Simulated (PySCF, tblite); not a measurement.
**C₆H₁₁B₂N: geometry, infrared bands and NMR shifts**

Aim: predict the infrared bands and NMR shifts of C₆H₁₁B₂N (`BN(CC=C)B(C)C#C`).

Computed with tblite 0.8.0 and PySCF 2.14.0, with density-fitted response routines of our own, on a single molecule in the gas phase. Atoms count from 0, in the outputs and in this text.

## (1) The molecule as given

20 atoms, charge 0, multiplicity 1; geometry from: force field or distance geometry start.

Bonds of the start (Å): B0–N1 1.48, N1–C2 1.41, C2–C3 1.53, C3–C4 1.32, N1–B5 1.48, B5–C6 1.61, B5–C7 1.57, C7–C8 1.21, B0–H9 1.20, B0–H10 1.19, C2–H11 1.10, C2–H12 1.12, C3–H13 1.09, C4–H14 1.10, C4–H15 1.09, C6–H16 1.12, C6–H17 1.12, C6–H18 1.09, C8–H19 1.06.

## (2) Optimising the geometry with GFN2-xTB

What the job is given:

```
{"job": {"kind": "relax", "xc": "GFN2-xTB", "basis": "xTB"}, "charge": 0, "multiplicity": 1}
B     -1.065900    -1.788700    -0.986900
N     -0.350400    -0.985200     0.027200
C     -1.094600    -0.154100     0.890100
C     -1.821300     0.842600    -0.014300
C     -1.593100     2.135000     0.155900
B      1.061500    -0.625700    -0.247800
C      1.331700     0.821500    -0.899600
C      2.247700    -1.136000     0.636500
C      3.159400    -1.533700     1.326400
H     -1.749300    -2.697200    -0.588900
H     -0.524700    -2.026800    -2.020900
H     -0.508600     0.468800     1.577800
H     -1.916100    -0.660200     1.466700
H     -2.511400     0.476000    -0.767900
H     -2.080000     2.900500    -0.460200
H     -0.895300     2.437400     0.929800
H      1.444800     1.528400    -0.040100
H      2.353500     0.738400    -1.346900
H      0.550500     1.128300    -1.592300
H      3.956600    -1.858500     1.952200
```

The run is started by

```bash
$ OMP_NUM_THREADS=1 python probes_run.py task.json out
```

One launch serves the whole session: the jobs run in the order shown.

The program printed:

```text
step      E/eV     max force
  0    -645.67609    3.122
  1    -646.03201    1.905
  2    -646.25757    1.502
  3    -646.35544    3.974
  4    -646.48217    1.040
  5    -646.52996    0.917
  6    -646.57354    0.584
  7    -646.61537    0.661
  8    -646.66793    0.721
  9    -646.71255    0.687
 10    -646.75842    0.579
 11    -646.80215    0.553
 12    -646.84722    0.486
 13    -646.88058    0.333
 14    -646.89807    0.260
 15    -646.91236    0.276
 16    -646.92626    0.264
 17    -646.93560    0.234
 18    -646.94200    0.185
 19    -646.94755    0.187
 20    -646.95370    0.207
 21    -646.95927    0.181
 22    -646.96255    0.133
 23    -646.96455    0.136
 24    -646.96683    0.136
 25    -646.96953    0.149
 26    -646.97200    0.130
 27    -646.97437    0.122
 28    -646.97743    0.147
 29    -646.98192    0.174
 30    -646.98682    0.193
 31    -646.99054    0.151
 32    -646.99311    0.153
 33    -646.99568    0.130
 34    -646.99849    0.156
 35    -647.00116    0.143
 36    -647.00336    0.129
 37    -647.00545    0.131
 38    -647.00795    0.124
 39    -647.01084    0.146
 40    -647.01363    0.124
 41    -647.01623    0.135
 42    -647.01889    0.131
 43    -647.02172    0.149
 44    -647.02458    0.130
 45    -647.02730    0.140
 46    -647.02992    0.123
 47    -647.03287    0.142
 48    -647.03671    0.153
 49    -647.04186    0.209
 50    -647.04791    0.237
 51    -647.05383    0.193
 52    -647.05864    0.165
 53    -647.06299    0.199
 54    -647.06755    0.211
 55    -647.07368    0.203
 56    -647.07973    0.185
 57    -647.08546    0.245
 58    -647.09455    0.310
 59    -647.10655    0.336
 60    -647.11628    0.368
 61    -647.12097    0.660
 62    -647.13527    0.315
 63    -647.14159    0.226
 64    -647.14796    0.206
 65    -647.15396    0.205
 66    -647.15985    0.186
 67    -647.16426    0.153
 68    -647.16801    0.122
 69    -647.17127    0.107
 70    -647.17321    0.131
 71    -647.17604    0.140
 72    -647.17989    0.148
 73    -647.18364    0.174
 74    -647.18822    0.158
 75    -647.19327    0.202
 76    -647.19849    0.159
 77    -647.20324    0.215
 78    -647.20851    0.258
 79    -647.21535    0.247
 80    -647.22440    0.208
 81    -647.22950    0.212
 82    -647.23458    0.197
 83    -647.24031    0.207
 84    -647.24505    0.178
 85    -647.25201    0.184
 86    -647.25821    0.152
 87    -647.26379    0.189
 88    -647.26704    0.123
 89    -647.27020    0.147
 90    -647.27305    0.208
 91    -647.27650    0.139
 92    -647.27979    0.139
 93    -647.28189    0.108
 94    -647.28408    0.135
 95    -647.28739    0.172
 96    -647.29137    0.165
 97    -647.29509    0.211
 98    -647.29859    0.185
 99    -647.30249    0.283
100    -647.30707    0.237
101    -647.31207    0.232
102    -647.31791    0.204
103    -647.32284    0.238
104    -647.32800    0.198
105    -647.33331    0.268
106    -647.33703    0.357
107    -647.33716    0.411
108    -647.34499    0.203
109    -647.34883    0.247
110    -647.35358    0.324
111    -647.35787    0.176
112    -647.36136    0.322
113    -647.36445    0.407
114    -647.36738    0.188
115    -647.36972    0.138
116    -647.37187    0.123
117    -647.37302    0.093
118    -647.37397    0.105
119    -647.37525    0.063
120    -647.37626    0.060
121    -647.37736    0.071
122    -647.37810    0.066
123    -647.37879    0.065
124    -647.37988    0.061
125    -647.38099    0.064
126    -647.38215    0.223
127    -647.38310    0.070
128    -647.38428    0.099
129    -647.38591    0.093
130    -647.38669    0.062
131    -647.38723    0.050
132    -647.38760    0.069
133    -647.38801    0.061
134    -647.38841    0.045
135    -647.38871    0.078
136    -647.38895    0.096
137    -647.38925    0.104
138    -647.38968    0.094
139    -647.39024    0.064
140    -647.39088    0.075
141    -647.39155    0.082
142    -647.39214    0.067
143    -647.39257    0.055
144    -647.39286    0.040
145    -647.39311    0.048
146    -647.39342    0.046
147    -647.39384    0.035
148    -647.39442    0.041
149    -647.39468    0.035
150    -647.39495    0.029
151    -647.39517    0.030
152    -647.39541    0.036
153    -647.39564    0.028
154    -647.39585    0.038
155    -647.39614    0.035
156    -647.39641    0.032
157    -647.39679    0.034
158    -647.39710    0.035
159    -647.39739    0.042
160    -647.39775    0.052
161    -647.39823    0.073
162    -647.39874    0.074
163    -647.39924    0.045
164    -647.39963    0.045
165    -647.39976    0.037
166    -647.40006    0.028
167    -647.40025    0.035
168    -647.40046    0.037
169    -647.40067    0.037
170    -647.40086    0.039
171    -647.40107    0.038
172    -647.40128    0.034
173    -647.40148    0.030
174    -647.40164    0.026
175    -647.40176    0.022
176    -647.40183    0.020
177    -647.40189    0.016
178    -647.40196    0.018
179    -647.40204    0.019
180    -647.40215    0.025
181    -647.40229    0.032
182    -647.40245    0.032
183    -647.40260    0.040
184    -647.40277    0.035
185    -647.40299    0.036
186    -647.40321    0.039
187    -647.40344    0.048
188    -647.40363    0.050
189    -647.40379    0.039
190    -647.40390    0.024
191    -647.40399    0.026
192    -647.40408    0.019
193    -647.40418    0.016
194    -647.40424    0.016
195    -647.40429    0.018
196    -647.40436    0.022
197    -647.40446    0.025
198    -647.40458    0.025
199    -647.40471    0.022
200    -647.40482    0.022
201    -647.40490    0.017
202    -647.40496    0.013
203    -647.40498    0.010
```

The steps of the relaxation: (not every step is listed)

| step | energy from step 0 (eV) | largest force (eV/Å) |
| --- | --- | --- |
| 0 | 0.0000 | 3.1224 |
| 1 | -0.3559 | 1.9047 |
| 2 | -0.5815 | 1.5019 |
| 3 | -0.6793 | 3.9738 |
| 4 | -0.8061 | 1.0402 |
| 5 | -0.8539 | 0.9171 |
| 6 | -0.8974 | 0.5837 |
| 7 | -0.9393 | 0.6607 |
| 8 | -0.9918 | 0.7213 |
| 27 | -1.2983 | 0.1222 |
| 46 | -1.3538 | 0.1231 |
| 65 | -1.4779 | 0.2045 |
| 84 | -1.5690 | 0.1784 |
| 103 | -1.6467 | 0.2384 |
| 122 | -1.7020 | 0.0657 |
| 141 | -1.7155 | 0.0817 |
| 160 | -1.7217 | 0.0520 |
| 179 | -1.7260 | 0.0188 |
| 198 | -1.7285 | 0.0254 |
| 199 | -1.7286 | 0.0217 |
| 200 | -1.7287 | 0.0219 |
| 201 | -1.7288 | 0.0173 |
| 202 | -1.7289 | 0.0130 |
| 203 | -1.7289 | 0.0100 |

Distances of close pairs at the start and the end, largest changes first:

| bond | before (Å) | after (Å) | change (Å) |
| --- | --- | --- | --- |
| B0–N1 | 1.478 | 1.408 | -0.071 |
| N1–C2 | 1.410 | 1.464 | +0.054 |
| N1–B5 | 1.483 | 1.430 | -0.053 |
| B5–C7 | 1.565 | 1.516 | -0.049 |
| C6–H17 | 1.119 | 1.087 | -0.031 |
| B0–H9 | 1.204 | 1.174 | -0.031 |
| C2–H12 | 1.124 | 1.096 | -0.028 |
| C6–H16 | 1.119 | 1.090 | -0.028 |

The final coordinates are the input of the step that follows.

## (3) Vibrational analysis with GFN2-xTB

What the job is given:

```
{"job": {"kind": "ir", "xc": "GFN2-xTB", "basis": "xTB"}, "charge": 0, "multiplicity": 1}
B     -0.661125    -2.171850     0.160315
N     -0.254008    -0.836316     0.339299
C     -1.265695     0.159773     0.696696
C     -1.789679     0.862297    -0.522342
C     -1.944622     2.168382    -0.627492
B      1.089843    -0.393509     0.131450
C      1.513453     1.127673     0.302056
C      2.172904    -1.383195    -0.250029
C      3.096524    -2.094054    -0.553151
H     -1.783571    -2.462897     0.342573
H      0.121342    -2.976605    -0.161466
H     -0.852692     0.888324     1.398504
H     -2.102089    -0.350546     1.186959
H     -2.044405     0.205557    -1.344075
H     -2.337196     2.626528    -1.519330
H     -1.693174     2.837123     0.179970
H      1.394906     1.456493     1.334952
H      2.552013     1.299158     0.029224
H      0.896622     1.785527    -0.308062
H      3.885501    -2.737185    -0.819088
```

The program printed:

```text
mode    cm-1     km/mol
  1      41.6      0.15
  2      54.4      0.41
  3      76.0      0.07
  4     134.3      0.57
  5     144.0      0.39
  6     162.9      0.03
  7     217.0      0.73
  8     260.5      0.55
  9     330.9      0.19
 10     347.5      0.50
 11     395.4      0.08
 12     408.1      0.72
 13     427.7      3.09
 14     478.4      5.20
 15     508.6      4.98
 16     610.5      1.05
 17     668.9     16.94
 18     675.9      3.82
 19     689.2      9.96
 20     842.1     80.27
 21     856.6    156.75
 22     859.4      7.79
 23     893.4     18.78
 24     903.6      2.37
 25     923.5      2.58
 26     973.0      8.71
 27    1020.4      7.29
 28    1030.8     16.75
 29    1118.6     66.26
 30    1138.0     41.99
 31    1173.0      2.65
 32    1205.7     55.73
 33    1267.4     39.26
 34    1292.1    148.61
 35    1314.2      8.91
 36    1361.9    416.60
 37    1386.8     17.86
 38    1415.1      3.30
 39    1460.5      1.78
 40    1500.4      1.12
 41    1501.8      1.55
 42    1715.7      9.63
 43    2207.2     35.16
 44    2602.7    178.14
 45    2674.4    131.50
 46    2927.3     31.87
 47    2966.8     29.68
 48    2995.1     34.84
 49    3021.0     22.19
 50    3043.0     31.78
 51    3059.5     29.90
 52    3096.5     23.47
 53    3124.1     48.42
 54    3359.4      2.17
```

Which atoms move in the most intense modes:

| cm⁻¹ | km/mol | atoms |
| --- | --- | --- |
| 842 | 80.3 | H16 27 %, H18 25 %, B5 22 %, C6 16 % |
| 857 | 156.8 | H9 36 %, H10 33 %, B0 26 % |
| 1119 | 66.3 | B5 40 %, C2 10 % |
| 1206 | 55.7 | H11 27 %, H12 20 %, H9 13 %, H10 11 % |
| 1292 | 148.6 | N1 27 %, B5 25 %, H13 11 % |
| 1362 | 416.6 | N1 47 %, B0 26 %, B5 11 % |
| 2603 | 178.1 | H9 90 % |
| 2674 | 131.5 | H10 88 % |

## (4) Shielding tensors: PBE0/pcSseg-1

Same as in step 3 but for these lines:

```diff
@@ -1,2 +1,2 @@
-{"job": {"kind": "ir", "xc": "GFN2-xTB", "basis": "xTB"}, "charge": 0, "multiplicity": 1}
+{"job": {"kind": "nmr", "xc": "PBE0", "basis": "pcSseg-1"}, "charge": 0, "multiplicity": 1}
 B     -0.661125    -2.171850     0.160315
```

Level: GIAO PBE0/pcSseg-1 NMR shielding, non-relativistic, gas phase.

The program printed:

```text
coarse grid: 16576 points
cycle   1  E = -339.0956310553  dE =  9.859e-01  |g| = 5.097e-01  |ddm| = 3.929e+00
cycle   2  E = -339.0862950350  dE =  9.336e-03  |g| = 5.505e-01  |ddm| = 9.850e-01
cycle   3  E = -339.1569276437  dE = -7.063e-02  |g| = 1.911e-01  |ddm| = 5.280e-01
cycle   4  E = -339.1659370860  dE = -9.009e-03  |g| = 3.815e-02  |ddm| = 1.453e-01
cycle   5  E = -339.1662714601  dE = -3.344e-04  |g| = 1.265e-02  |ddm| = 3.592e-02
cycle   6  E = -339.1663093807  dE = -3.792e-05  |g| = 3.731e-03  |ddm| = 1.210e-02
cycle   7  E = -339.1663124514  dE = -3.071e-06  |g| = 9.574e-04  |ddm| = 3.265e-03
final grid: 159752 points
cycle   8  E = -339.2176926908  dE = -6.399e-05  |g| = 9.053e-03  |ddm| = 4.066e-02
cycle   9  E = -339.2176859104  dE =  6.780e-06  |g| = 1.058e-02  |ddm| = 1.608e-02
cycle  10  E = -339.2177129224  dE = -2.701e-05  |g| = 2.182e-03  |ddm| = 9.076e-03
cycle  11  E = -339.2177140415  dE = -1.119e-06  |g| = 4.563e-04  |ddm| = 1.792e-03
cycle  12  E = -339.2177140775  dE = -3.599e-08  |g| = 2.700e-04  |ddm| = 4.996e-04
cycle  13  E = -339.2177140948  dE = -1.730e-08  |g| = 6.723e-05  |ddm| = 2.065e-04
cycle  14  E = -339.2177140959  dE = -1.125e-09  |g| = 1.478e-05  |ddm| = 6.388e-05
cycle  15  E = -339.2177140960  dE = -5.105e-11  |g| = 5.169e-06  |ddm| = 1.632e-05
converged SCF energy = -339.2177140960

GIAO shielding tensors (ppm)
atom      isotropic    diamagn.    paramagn.     s11        s22        s33       span
  0 B       48.190     196.182    -147.992      8.350     29.594    106.626     98.276
  1 N       59.799     325.267    -265.467   -107.956     39.790    247.564    355.520
  2 C      123.739     245.751    -122.012    107.738    114.692    148.786     41.048
  3 C       36.963     257.904    -220.942    -80.520     47.870    143.537    224.057
  4 C       63.918     253.546    -189.629    -47.966     77.104    162.616    210.581
  5 B       54.096     191.884    -137.787      6.277     50.442    105.570     99.293
  6 C      177.483     255.263     -77.780    165.071    180.279    187.099     22.028
  7 C       90.217     257.730    -167.513    -22.472     -3.425    296.547    319.019
  8 C       74.437     262.007    -187.569      7.547     25.984    189.780    182.233
  9 H       26.201      30.866      -4.664     23.573     26.560     28.471      4.898
 10 H       25.670      31.203      -5.533     23.691     24.644     28.676      4.985
 11 H       27.594      32.798      -5.204     25.036     28.021     29.723      4.687
 12 H       27.279      30.148      -2.869     23.582     26.693     31.563      7.980
 13 H       25.752      32.277      -6.525     22.723     25.877     28.655      5.932
 14 H       26.271      28.549      -2.277     23.205     25.673     29.935      6.730
 15 H       26.265      31.020      -4.755     22.454     26.316     30.024      7.570
 16 H       31.154      31.395      -0.241     26.847     30.016     36.598      9.751
 17 H       30.583      30.109       0.474     26.189     29.604     35.956      9.766
 18 H       30.654      33.501      -2.847     25.124     30.267     36.570     11.446
 19 H       28.577      33.986      -5.409     24.774     25.268     35.690     10.916
```

Wall time 2.2 min (1 thread of Intel Xeon at 2.50GHz, shared host); peak memory 0.92 GiB.

Shifts follow as δ = σ(reference) − σ, with reference shieldings (ppm) from runs at the same level and on the same kind of geometry: 1H TMS 31.72, 13C TMS 186.9, 15N NH3 267.7, 11B BF3·OEt2 100.1. The references are single molecules in the gas phase, so shifts against H2O, NH3 or PH3 are not on the usual liquid scales. Atoms listed in one row are averaged.

| atoms | environment | σ (ppm) | δ (ppm) | δ scaled to CDCl3 |
| --- | --- | --- | --- | --- |
| C3 | alkene CH | 37.0 | 150.0 | 144.4 |
| C4 | terminal =CH2 carbon | 63.9 | 123.0 | 118.1 |
| C8 | terminal alkyne carbon | 74.4 | 112.5 | 107.9 |
| C7 | alkyne carbon | 90.2 | 96.7 | 92.5 |
| C2 | allylic sp3 CH2 bonded to N | 123.7 | 63.2 | 59.8 |
| C6 | methyl carbon bonded to B | 177.5 | 9.4 | 7.3 |
| H13 | hydrogen on an alkene CH | 25.75 | 5.97 | 5.73 |
| H9, H10 | hydrogen on a boron bonded to N | 25.94 | 5.78 | – |
| H15 | hydrogen on a terminal =CH2 carbon | 26.26 | 5.45 | 5.25 |
| H14 | hydrogen on a terminal =CH2 carbon | 26.27 | 5.45 | 5.24 |
| H11, H12 | hydrogen on an allylic sp3 CH2 bonded to N | 27.44 | 4.28 | 4.14 |
| H19 | hydrogen on a terminal alkyne carbon | 28.58 | 3.14 | 3.07 |
| H16, H17, H18 | hydrogen on a methyl carbon bonded to B | 30.80 | 0.92 | 0.97 |
| B0 | boron bonded to N, 2 H | 48.2 | 51.9 | – |
| B5 | boron bonded to 2 C, N | 54.1 | 46.0 | – |
| N1 | nitrogen bonded to C, 2 B | 59.8 | 207.9 | – |

The scaled column applies a straight-line fit of computed shieldings to shifts measured in CDCl3 (root-mean-square error 0.16 ppm for H, 1.9 ppm for C).

The run also stored atomic charges by several schemes (e):

| atoms | Mulliken | IAO | Hirshfeld | ESP fit |
| --- | --- | --- | --- | --- |
| B0 | 0.13 | 0.03 | 0.13 | 0.23 |
| N1 | -0.63 | -0.27 | -0.14 | -0.32 |
| C2 | 0.04 | -0.15 | -0.01 | -0.17 |
| C3 | -0.26 | -0.13 | -0.03 | -0.05 |
| C4 | -0.14 | -0.32 | -0.10 | -0.49 |
| B5 | 0.59 | 0.29 | 0.21 | 0.68 |
| C6 | -0.55 | -0.57 | -0.20 | -0.73 |
| C7 | -0.03 | -0.13 | -0.11 | -0.28 |
| C8 | -0.27 | -0.19 | -0.08 | -0.28 |

Mayer bond orders: B0–N1 1.20, N1–C2 0.91, C2–C3 1.03, C3–C4 1.98, N1–B5 1.10, B5–C6 1.04, B5–C7 0.97, C7–C8 2.52.

Orbitals, density, ELF and potential are computed afterwards from the orbital file.

Frontier orbitals at PBE0/pcSseg-1, with the share of their density that lies nearest to each atom:

| orbital | energy (eV) | lies on |
| --- | --- | --- |
| HOMO | -7.80 | C7, C8 about 32 % each; C3, C4 about 7 % each |
| LUMO | -1.41 | B5 32 %; B0 19 %; C8 14 % |

ELF in a plane through or near 8 of the atoms.

Ten even steps from '0' (0.00) to '9' (1.00):
```
0000000000000000000000000000
0000000000000000000000000000
0000000000000000000000000000
0000000000153000000000000000
0000000001899200000000000000
0000000000999557200000000000
0000002310287399401760000000
0000024652056388107995000000
0000456786748730017995000000
0001776762932300224772000000
0000245776738765966753000000
0000013430016375875763000000
0000000006855841212330000000
0000000079959430000000000000
0000000099978993000000000000
0000000047539999000000000000
0000000000018997000000000000
0000000000001530000000000000
0000000000000000000000000000
0000000000000000000000000000
```
The map spans 14.7 Å across and 11.3 Å up, centred on the molecule. Atoms in the plane (x, y in Å): B0 (-0.9, -2.1), N1 (-0.3, -0.8), B5 (-1.1, 0.4), C6 (-0.4, 1.8), H9 (-0.2, -3.0), H10 (-2.0, -2.2), H15 (3.1, 1.1), H17 (-1.1, 2.6).

On the surface of density 0.002 e/bohr³ the electrostatic potential runs from -0.90 to 1.23 V.

## (5) Outcome

```
                                                              quantity                                         value
                             strongest single infrared mode (GFN2-xTB)                         1362 cm⁻¹, 417 km/mol
                                          zero-point energy (GFN2-xTB)                                 98.4 kcal/mol
                                13C shifts against TMS (PBE0/pcSseg-1)      150.0, 123.0, 112.5, 96.7, 63.2, 9.4 ppm
1H shifts against TMS (PBE0/pcSseg-1, means over atoms taken as alike)  5.97, 5.78, 5.45, 5.45, 4.28, 3.14, 0.92 ppm
                           11B shifts against BF3·OEt2 (PBE0/pcSseg-1)                                51.9, 46.0 ppm
                                15N shifts against NH3 (PBE0/pcSseg-1)                                     207.9 ppm
                                 surface potential, least and greatest                            -0.90 V and 1.23 V
```

What this shows: Relaxing lowered the energy by 1.729 eV in 203 steps; the bonded pair that moved most is B0–N1, from 1.478 to 1.408 Å. All 54 modes are real, so the xTB geometry is a minimum. The strongest single mode, at 1362 cm⁻¹, moves mainly N1 and B0. Unscaled tight-binding wavenumbers are off by several per cent, some by more. Its intensities can rank the bands wrongly. The most deshielded carbon is C3 (alkene CH), at 150.0 ppm: as expected for a trigonal carbon in a double bond. At PBE0/pcSseg-1: Shielding is most anisotropic at N1 (span 356 ppm, paramagnetic term -265 ppm). By nearest atom (PBE0/pcSseg-1), the HOMO sits on C7, C8 about 32 % each; C3, C4 about 7 % each and the LUMO on B5 32 %; B0 19 %.
